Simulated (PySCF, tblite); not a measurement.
# C4H11BrO2Si2: geometry, infrared bands and NMR shifts

Aim: predict the infrared bands and NMR shifts of C4H11BrO2Si2 (`C/C(=C\Br)O[SiH2]OC[SiH3]`).

Computed with tblite 0.8.0 and PySCF 2.14.0, with density-fitted response routines of our own, on a single molecule in the gas phase. Atoms count from 0, in the outputs and in this text.

## Step 1: The starting structure

20 atoms, charge 0, multiplicity 1; geometry from: force field or distance geometry start.

Bonds of the start (Å): C0–C1 1.49, C1–C2 1.32, C2–Br3 1.92, C1–O4 1.40, O4–Si5 1.72, Si5–O6 1.73, O6–C7 1.40, C7–Si8 1.86, C0–H9 1.11, C0–H10 1.12, C0–H11 1.13, C2–H12 1.07, Si5–H13 1.47, Si5–H14 1.50, C7–H15 1.11, C7–H16 1.11, Si8–H17 1.48, Si8–H18 1.46, Si8–H19 1.47.

## Step 2: Relaxing the molecule with GFN2-xTB

Job settings and geometry (Å):

```
{"job": {"kind": "relax", "xc": "GFN2-xTB", "basis": "xTB"}, "charge": 0, "multiplicity": 1}
C     -3.334600    -0.734600    -0.230600
C     -2.364400     0.231500    -0.807000
C     -2.528300     1.542900    -0.742200
Br    -4.079700     2.345200     0.056900
O     -1.219800    -0.323600    -1.391300
Si     0.049500    -0.817100    -0.338400
O      1.548900    -0.035400    -0.721200
C      2.404200    -0.264800     0.369600
Si     4.079500     0.509900     0.112800
H     -4.253100    -0.275900     0.179700
H     -2.795900    -1.353800     0.530800
H     -3.657900    -1.398800    -1.083200
H     -1.765400     2.155800    -1.178800
H      0.218800    -2.274700    -0.321600
H     -0.240300    -0.367300     1.059900
H      2.472800    -1.357700     0.555400
H      1.912300     0.210500     1.244600
H      4.114200     1.762900     0.892700
H      5.080500    -0.389800     0.689300
H      4.353400     0.845500    -1.290100
```

Launch:

```bash
OMP_NUM_THREADS=1 python probes_run.py task.json out
```

The driver reads the jobs from task.json and runs them one after another.

The program printed:

```text
step      E/eV     max force
  0    -813.54397    2.844
  1    -813.82500    1.708
  2    -813.97767    1.417
  3    -814.02319    0.747
  4    -814.06602    0.430
  5    -814.07997    0.488
  6    -814.10383    0.415
  7    -814.12318    0.334
  8    -814.13775    0.275
  9    -814.15025    0.257
 10    -814.16231    0.269
 11    -814.17541    0.264
 12    -814.19006    0.259
 13    -814.20579    0.306
 14    -814.22187    0.309
 15    -814.23756    0.286
 16    -814.25083    0.257
 17    -814.26133    0.230
 18    -814.27097    0.209
 19    -814.28189    0.259
 20    -814.29653    0.270
 21    -814.31529    0.352
 22    -814.33439    0.353
 23    -814.35083    0.316
 24    -814.36620    0.296
 25    -814.38172    0.262
 26    -814.39668    0.280
 27    -814.41149    0.301
 28    -814.42533    0.276
 29    -814.43948    0.355
 30    -814.45552    0.237
 31    -814.47785    0.271
 32    -814.48472    0.235
 33    -814.49382    0.174
 34    -814.49971    0.212
 35    -814.50793    0.182
 36    -814.51590    0.192
 37    -814.52254    0.238
 38    -814.52789    0.158
 39    -814.53200    0.167
 40    -814.53716    0.174
 41    -814.54150    0.185
 42    -814.54602    0.150
 43    -814.54965    0.137
 44    -814.55338    0.150
 45    -814.55706    0.154
 46    -814.56023    0.130
 47    -814.56223    0.134
 48    -814.56434    0.089
 49    -814.56619    0.081
 50    -814.56805    0.100
 51    -814.57043    0.116
 52    -814.57274    0.133
 53    -814.57476    0.131
 54    -814.57629    0.083
 55    -814.57735    0.075
 56    -814.57841    0.088
 57    -814.57965    0.100
 58    -814.58093    0.099
 59    -814.58216    0.086
 60    -814.58340    0.102
 61    -814.58477    0.101
 62    -814.58617    0.122
 63    -814.58739    0.100
 64    -814.58808    0.054
 65    -814.58866    0.059
 66    -814.58915    0.043
 67    -814.58951    0.043
 68    -814.58976    0.040
 69    -814.59003    0.051
 70    -814.59042    0.061
 71    -814.59087    0.052
 72    -814.59125    0.047
 73    -814.59152    0.037
 74    -814.59178    0.046
 75    -814.59217    0.056
 76    -814.59279    0.065
 77    -814.59366    0.057
 78    -814.59465    0.067
 79    -814.59560    0.078
 80    -814.59650    0.073
 81    -814.59750    0.082
 82    -814.59859    0.071
 83    -814.59969    0.086
 84    -814.60066    0.122
 85    -814.60176    0.096
 86    -814.60302    0.076
 87    -814.60458    0.048
 88    -814.60500    0.049
 89    -814.60555    0.052
 90    -814.60603    0.043
 91    -814.60665    0.041
 92    -814.60719    0.053
 93    -814.60757    0.042
 94    -814.60800    0.041
 95    -814.60840    0.046
 96    -814.60880    0.041
 97    -814.60903    0.033
 98    -814.60918    0.029
 99    -814.60937    0.035
100    -814.60966    0.036
101    -814.61001    0.037
102    -814.61027    0.028
103    -814.61040    0.026
104    -814.61047    0.022
105    -814.61056    0.023
106    -814.61069    0.025
107    -814.61080    0.021
108    -814.61089    0.026
109    -814.61097    0.027
110    -814.61108    0.023
111    -814.61119    0.025
112    -814.61130    0.024
113    -814.61138    0.018
114    -814.61144    0.020
115    -814.61151    0.020
116    -814.61160    0.018
117    -814.61168    0.015
118    -814.61172    0.013
119    -814.61174    0.010
120    -814.61176    0.009
```

Step by step: (not every step is listed)

| step | energy from step 0 (eV) | largest force (eV/Å) |
| --- | --- | --- |
| 0 | 0.0000 | 2.8443 |
| 1 | -0.2810 | 1.7084 |
| 2 | -0.4337 | 1.4170 |
| 3 | -0.4792 | 0.7468 |
| 4 | -0.5221 | 0.4298 |
| 5 | -0.5360 | 0.4879 |
| 6 | -0.5599 | 0.4150 |
| 7 | -0.5792 | 0.3342 |
| 8 | -0.5938 | 0.2751 |
| 18 | -0.7270 | 0.2095 |
| 28 | -0.8814 | 0.2758 |
| 38 | -0.9839 | 0.1583 |
| 48 | -1.0204 | 0.0890 |
| 58 | -1.0370 | 0.0990 |
| 68 | -1.0458 | 0.0404 |
| 78 | -1.0507 | 0.0673 |
| 88 | -1.0610 | 0.0487 |
| 98 | -1.0652 | 0.0289 |
| 108 | -1.0669 | 0.0264 |
| 115 | -1.0675 | 0.0198 |
| 116 | -1.0676 | 0.0180 |
| 117 | -1.0677 | 0.0150 |
| 118 | -1.0678 | 0.0129 |
| 119 | -1.0678 | 0.0105 |
| 120 | -1.0678 | 0.0087 |

Distances of close pairs at the start and the end, largest changes first:

| bond | before (Å) | after (Å) | change (Å) |
| --- | --- | --- | --- |
| Si5–O6 | 1.734 | 1.605 | -0.129 |
| O4–Si5 | 1.721 | 1.620 | -0.102 |
| C1–O4 | 1.400 | 1.343 | -0.057 |
| C7–Si8 | 1.864 | 1.907 | +0.044 |
| C2–Br3 | 1.921 | 1.881 | -0.040 |
| C0–H11 | 1.128 | 1.089 | -0.039 |
| Si5–H14 | 1.497 | 1.465 | -0.032 |
| C0–H10 | 1.120 | 1.089 | -0.031 |

The next job starts from the end point, and lists it.

## Step 3: Infrared spectrum with GFN2-xTB

Job settings and geometry (Å):

```
{"job": {"kind": "ir", "xc": "GFN2-xTB", "basis": "xTB"}, "charge": 0, "multiplicity": 1}
C     -3.093580    -0.676995    -0.424896
C     -2.273152     0.566908    -0.503315
C     -2.731776     1.781940    -0.802833
Br    -4.534909     2.152509    -1.188727
O     -0.956763     0.461766    -0.260760
Si    -0.051458    -0.770205     0.274723
O      1.376982    -0.040245     0.232596
C      2.615446    -0.603078     0.601705
Si     3.954338     0.514963    -0.169373
H     -4.141372    -0.476179    -0.626425
H     -2.993271    -1.114260     0.566988
H     -2.719857    -1.399901    -1.148224
H     -2.089492     2.644563    -0.846710
H     -0.098614    -1.923151    -0.627694
H     -0.447690    -1.167891     1.627917
H      2.670949    -1.637162     0.250090
H      2.675500    -0.641856     1.693678
H      3.748550     1.877235     0.315878
H      5.263765     0.004868     0.246988
H      3.821253     0.456851    -1.624338
```

The program printed:

```text
mode    cm-1     km/mol
  1      14.3      0.16
  2      32.7      0.34
  3      42.4      0.18
  4      51.1      0.02
  5      85.2      0.68
  6     116.9      0.22
  7     143.3      0.33
  8     152.3      2.23
  9     194.4      0.96
 10     203.0      9.10
 11     213.0      4.82
 12     250.0      0.60
 13     317.7      6.51
 14     469.5      1.06
 15     481.0      5.78
 16     504.2     16.62
 17     548.0     62.18
 18     571.8    159.46
 19     645.1      3.88
 20     707.4      4.21
 21     734.1     44.13
 22     745.1     10.62
 23     746.5     53.33
 24     775.2     84.18
 25     777.8    226.26
 26     781.8    365.50
 27     783.8    188.95
 28     812.3    279.49
 29     830.6    116.76
 30     851.3    277.27
 31     989.4    143.88
 32    1034.8      2.13
 33    1039.8     27.56
 34    1148.8    460.93
 35    1194.2    200.83
 36    1209.1     24.56
 37    1289.3      2.82
 38    1305.1    269.48
 39    1395.4     31.81
 40    1454.3      4.38
 41    1468.3     10.25
 42    1486.5      1.34
 43    1674.4     67.86
 44    2214.3    335.43
 45    2253.7    331.85
 46    2268.7    145.12
 47    2282.0    283.22
 48    2295.7    236.69
 49    2903.7     62.35
 50    2931.2     57.17
 51    3012.7     10.80
 52    3026.6      9.86
 53    3059.6     19.36
 54    3113.1     16.29
```

The strongest bands and the atoms that carry them (share of the mass-weighted mode):

| cm⁻¹ | km/mol | atoms |
| --- | --- | --- |
| 782 | 365.5 | H18 32 %, H19 27 %, H17 13 %, Si8 10 % |
| 812 | 279.5 | H13 35 %, H14 34 % |
| 851 | 277.3 | Si5 35 %, O6 26 %, C7 25 % |
| 1149 | 460.9 | O6 57 %, C7 28 % |
| 1305 | 269.5 | C1 55 %, O4 24 % |
| 2214 | 335.4 | H14 49 %, H13 47 % |
| 2254 | 331.9 | H18 96 % |
| 2282 | 283.2 | H19 96 % |

## Step 4: Nuclear shieldings: PBE0/pcSseg-1

Same as in step 3 but for these lines:

```diff
@@ -1,2 +1,2 @@
-{"job": {"kind": "ir", "xc": "GFN2-xTB", "basis": "xTB"}, "charge": 0, "multiplicity": 1}
+{"job": {"kind": "nmr", "xc": "PBE0", "basis": "pcSseg-1"}, "charge": 0, "multiplicity": 1}
 C     -3.093580    -0.676995    -0.424896
```

With the program's defaults for keys left out, this is: GIAO PBE0/pcSseg-1 NMR shielding, non-relativistic, gas phase.

The program printed:

```text
coarse grid: 78432 points
cycle   1  E = -3461.2799746660  dE = -4.338e-02  |g| = 1.114e+00  |ddm| = 4.178e+00
cycle   2  E = -3461.0575531699  dE =  2.224e-01  |g| = 1.448e+00  |ddm| = 1.877e+00
cycle   3  E = -3461.4144899778  dE = -3.569e-01  |g| = 2.746e-01  |ddm| = 1.469e+00
cycle   4  E = -3461.4269602470  dE = -1.247e-02  |g| = 6.900e-02  |ddm| = 2.302e-01
cycle   5  E = -3461.4276452747  dE = -6.850e-04  |g| = 3.237e-02  |ddm| = 7.081e-02
cycle   6  E = -3461.4278918220  dE = -2.465e-04  |g| = 7.504e-03  |ddm| = 3.041e-02
cycle   7  E = -3461.4279040042  dE = -1.218e-05  |g| = 1.721e-03  |ddm| = 6.900e-03
cycle   8  E = -3461.4279045563  dE = -5.522e-07  |g| = 5.788e-04  |ddm| = 1.739e-03
final grid: 163272 points
cycle   9  E = -3461.4280017055  dE =  4.807e-08  |g| = 8.853e-04  |ddm| = 1.682e-03
cycle  10  E = -3461.4280015021  dE =  2.034e-07  |g| = 1.377e-03  |ddm| = 1.733e-03
cycle  11  E = -3461.4280018540  dE = -3.519e-07  |g| = 6.025e-05  |ddm| = 1.037e-03
cycle  12  E = -3461.4280018547  dE = -6.276e-10  |g| = 7.517e-06  |ddm| = 5.157e-05
converged SCF energy = -3461.4280018547

GIAO shielding tensors (ppm)
atom      isotropic    diamagn.    paramagn.     s11        s22        s33       span
  0 C      168.028     249.715     -81.687    156.214    159.624    188.246     32.032
  1 C       28.141     248.560    -220.419    -80.869     64.814    100.477    181.346
  2 C       79.119     248.947    -169.828      0.633    112.091    124.633    124.000
  3 Br    2270.063    3120.739    -850.676   1906.411   2059.795   2843.984    937.574
  4 O      205.461     404.592    -199.131    133.045    236.119    247.219    114.175
  5 Si     384.686     885.518    -500.831    354.013    367.380    432.666     78.654
  6 O      330.027     403.036     -73.009    308.851    329.186    352.044     43.193
  7 C      137.348     246.228    -108.880    105.212    115.485    191.346     86.134
  8 Si     420.780     878.632    -457.852    387.914    414.089    460.337     72.424
  9 H       28.642      27.367       1.275     21.854     30.313     33.759     11.904
 10 H       30.074      29.926       0.148     25.914     28.665     35.645      9.731
 11 H       29.833      29.847      -0.014     25.813     28.289     35.397      9.584
 12 H       26.026      31.379      -5.353     19.767     27.494     30.816     11.049
 13 H       26.668      33.479      -6.811     22.853     26.297     30.855      8.002
 14 H       26.666      33.125      -6.459     22.862     26.035     31.101      8.240
 15 H       27.926      29.747      -1.821     22.935     27.361     33.482     10.547
 16 H       27.754      29.458      -1.704     22.802     26.986     33.474     10.672
 17 H       27.636      28.597      -0.960     24.380     26.289     32.240      7.860
 18 H       27.849      26.897       0.952     24.672     25.361     33.515      8.843
 19 H       27.705      28.575      -0.870     24.471     26.434     32.210      7.738
```

Run time: 2.3 min. Hardware: 1 thread of Arm Neoverse N1, shared host; peak memory 1.2 GiB.

Shifts follow as δ = σ(reference) − σ, with reference shieldings (ppm) from runs at the same level and on the same kind of geometry: ¹H TMS 31.72, ¹³C TMS 186.9, ²⁹Si TMS 349.2, ¹⁷O H2O 336.1, ⁷⁹Br HBr 2622. The references are single molecules in the gas phase, so shifts against H2O, NH3, PH3, H3PO4 or CFCl3 are not on the usual liquid scales and can be off by tens of ppm. Atoms listed in one row are averaged.

| atoms | environment | σ (ppm) | δ (ppm) | δ scaled to CDCl3 |
| --- | --- | --- | --- | --- |
| C1 | alkene carbon bearing oxygen | 28.1 | 158.8 | 153.1 |
| C2 | β carbon of an enol-ether or enamine type C=C | 79.1 | 107.8 | 88.5 |
| C7 | sp3 CH2 bonded to O and Si | 137.3 | 49.6 | 46.5 |
| C0 | allylic methyl carbon | 168.0 | 18.9 | 16.5 |
| H12 | hydrogen on a β carbon of an enol-ether or enamine type C=C | 26.03 | 5.69 | 5.47 |
| H13, H14 | hydrogen on a silicon bonded to 2 O | 26.67 | 5.05 | – |
| H17, H18, H19 | hydrogen on a silicon bonded to C | 27.73 | 3.99 | – |
| H15, H16 | hydrogen on an sp3 CH2 bonded to O and Si | 27.84 | 3.88 | 3.76 |
| H9, H10, H11 | hydrogen on an allylic methyl carbon | 29.52 | 2.20 | 2.18 |
| Br3 | bromine bonded to C | 2270 | 352 | – |
| O4 | oxygen bonded to C, Si | 205.5 | 130.6 | – |
| O6 | oxygen bonded to C, Si | 330.0 | 6.1 | – |
| Si5 | silicon bonded to 2 O, 2 H | 384.7 | -35.5 | – |
| Si8 | silicon bonded to C, 3 H | 420.8 | -71.6 | – |

The scaled column applies a straight-line fit of computed shieldings to shifts measured in CDCl3, with any fitted terms for Cl, Br or S neighbours (root-mean-square error 0.16 ppm for H, 1.9 ppm for C).

The run also stored atomic charges by several schemes (e):

| atoms | Mulliken | IAO | Hirshfeld | ESP fit |
| --- | --- | --- | --- | --- |
| C0 | -0.23 | -0.45 | -0.12 | -0.57 |
| C1 | 0.13 | 0.22 | 0.08 | 0.71 |
| C2 | -0.15 | -0.31 | -0.10 | -0.66 |
| Br3 | -0.13 | 0.01 | -0.02 | -0.01 |
| O4 | -0.57 | -0.58 | -0.18 | -0.54 |
| Si5 | 0.93 | 1.23 | 0.45 | 0.75 |
| O6 | -0.62 | -0.64 | -0.22 | -0.32 |
| C7 | -0.22 | -0.33 | -0.08 | -0.16 |
| Si8 | 0.53 | 0.63 | 0.32 | 0.37 |

Mayer bond orders: C0–C1 1.07, C1–C2 1.78, C2–Br3 1.03, C1–O4 0.96, O4–Si5 0.94, Si5–O6 1.02, O6–C7 0.84, C7–Si8 0.90.

The fields below are evaluated on a grid from the run's orbitals.

Frontier orbitals at PBE0/pcSseg-1, with the share of their density that lies nearest to each atom:

| orbital | energy (eV) | lies on |
| --- | --- | --- |
| HOMO | -6.40 | Br3 30 %; C2 27 %; C1 20 % |
| LUMO | 0.16 | Si5 13 %; H13, H14, H15 about 11 % each; O4, O6 about 6 % each |

ELF in a plane through or near 11 of the atoms.

Values, 10 rows by 14 columns:
```
0.00 0.00 0.00 0.00 0.00 0.00 0.00 0.00 0.00 0.00 0.00 0.00 0.00 0.00
0.00 0.00 0.00 0.00 0.00 0.00 0.00 0.00 0.00 0.00 0.06 0.30 0.01 0.00
0.00 0.00 0.00 0.41 0.68 0.01 0.00 0.00 0.91 0.90 0.49 0.88 0.26 0.00
0.00 0.00 0.08 0.80 0.95 0.01 0.00 0.13 0.11 0.36 0.70 0.65 0.42 0.00
0.00 0.48 1.00 0.14 0.11 0.24 0.66 0.81 0.72 0.61 0.12 0.84 0.47 0.00
0.00 0.38 1.00 0.55 0.93 0.80 0.82 0.40 0.53 0.93 0.87 0.13 0.01 0.00
0.00 0.00 0.09 0.01 0.84 0.58 0.20 0.10 0.02 0.87 0.62 0.63 0.00 0.00
0.00 0.00 0.00 0.00 0.54 0.19 0.07 0.19 0.01 0.50 0.07 0.00 0.00 0.00
0.00 0.00 0.00 0.00 0.00 0.00 0.00 0.00 0.00 0.00 0.00 0.00 0.00 0.00
0.00 0.00 0.00 0.00 0.00 0.00 0.00 0.00 0.00 0.00 0.00 0.00 0.00 0.00
```
The map spans 15.7 Å across and 10.3 Å up, centred on the molecule. Atoms in the plane (x, y in Å): C0 (3.1, -0.8), C1 (2.3, 0.5), C2 (2.9, 1.7), Br3 (4.7, 2.0), O4 (1.0, 0.4), Si5 (0.0, -0.9), O6 (-1.4, 0.0), C7 (-2.7, -0.6), Si8 (-3.9, 0.8), H9 (4.1, -0.6), H18 (-5.3, 0.3).

log10 of the density (e/Å³) in the same plane.

Ten even steps from ' ' (-4.0) to '@' (1.9):
```
                                                        
                                        ..::::..        
              ....              ..::::::::----::..      
          ..::::::....        ..--====--========--..    
        ..::--==----::      ..::==++++++++****++==::..  
      ..::--==++++==::..    ::--++********##%%**==--....
    ..::--==++**++==--::::::--====**####**@@@@**++--....
  ..::--==++******++======--++++++**####**####**==--....
  ..--==++**##@@**++++**++++**########**++++++++==::....
  ..--==**************%%##++##%%######**++++====--..    
  ..::==++++++****####%%##****##****##****++==--::      
    ::--======++**##******%%%%++++++####****==::..      
    ..::::::--==******++++****++==++******++--::        
        ....::--++++======++++==--==++++==--::..        
            ..--====------======----====--::..          
              ..::::::::::----::::::::::::..            
                        ..........  ....                
                                                        
                                                        
                                                        
```
The map spans 15.7 Å across and 10.3 Å up, centred on the molecule. Atoms in the plane (x, y in Å): C0 (3.1, -0.8), C1 (2.3, 0.5), C2 (2.9, 1.7), Br3 (4.7, 2.0), O4 (1.0, 0.4), Si5 (0.0, -0.9), O6 (-1.4, 0.0), C7 (-2.7, -0.6), Si8 (-3.9, 0.8), H9 (4.1, -0.6), H18 (-5.3, 0.3).

On the surface of density 0.002 e/bohr³ the electrostatic potential runs from -1.22 V near O6 to 1.25 V near H15.

## Step 5: Summary of results

| quantity | value |
| --- | --- |
| strongest single infrared mode (GFN2-xTB) | 1149 cm⁻¹, 461 km/mol |
| zero-point energy (GFN2-xTB) | 85.2 kcal/mol |
| ¹³C shifts against TMS (PBE0/pcSseg-1) | 158.8, 107.8, 49.6, 18.9 ppm |
| ¹H shifts against TMS (PBE0/pcSseg-1, means over atoms taken as alike) | 5.69, 5.05, 3.99, 3.88, 2.20 ppm |
| ⁷⁹Br shifts against HBr (PBE0/pcSseg-1) | 352 ppm |
| ¹⁷O shifts against H2O (PBE0/pcSseg-1) | 130.6, 6.1 ppm |
| ²⁹Si shifts against TMS (PBE0/pcSseg-1) | -35.5, -71.6 ppm |
| surface potential, least and greatest | -1.22 V and 1.25 V |

The optimisation took 120 steps and gained 1.068 eV; among the close pairs (by a distance rule), Si5–O6 changed most, from 1.734 to 1.605 Å. No mode is imaginary among the 54: a minimum at this level. The strongest single mode, at 1149 cm⁻¹, moves mainly O6. Unscaled tight-binding wavenumbers are off by several per cent, some by more. Its intensities can rank the bands wrongly. C2 stands next to heavy halogen, whose spin-orbit shielding this run leaves out, so the computed shift lies too far downfield, most of all for carbon beside Br or I. The most deshielded carbon is C1 (alkene carbon bearing oxygen), at 158.8 ppm: an sp2 carbon further deshielded by the attached heteroatom. The most deshielded hydrogen is H12 (hydrogen on a β carbon of an enol-ether or enamine type C=C), at 5.69 ppm: a vinylic proton, deshielded by the sp2 carbon and the C=C anisotropy. At PBE0/pcSseg-1: Shielding is most anisotropic at Br3 (span 938 ppm, paramagnetic term -851 ppm). Spin-orbit coupling is left out, which matters for shieldings and couplings at and beside the heavy atoms.
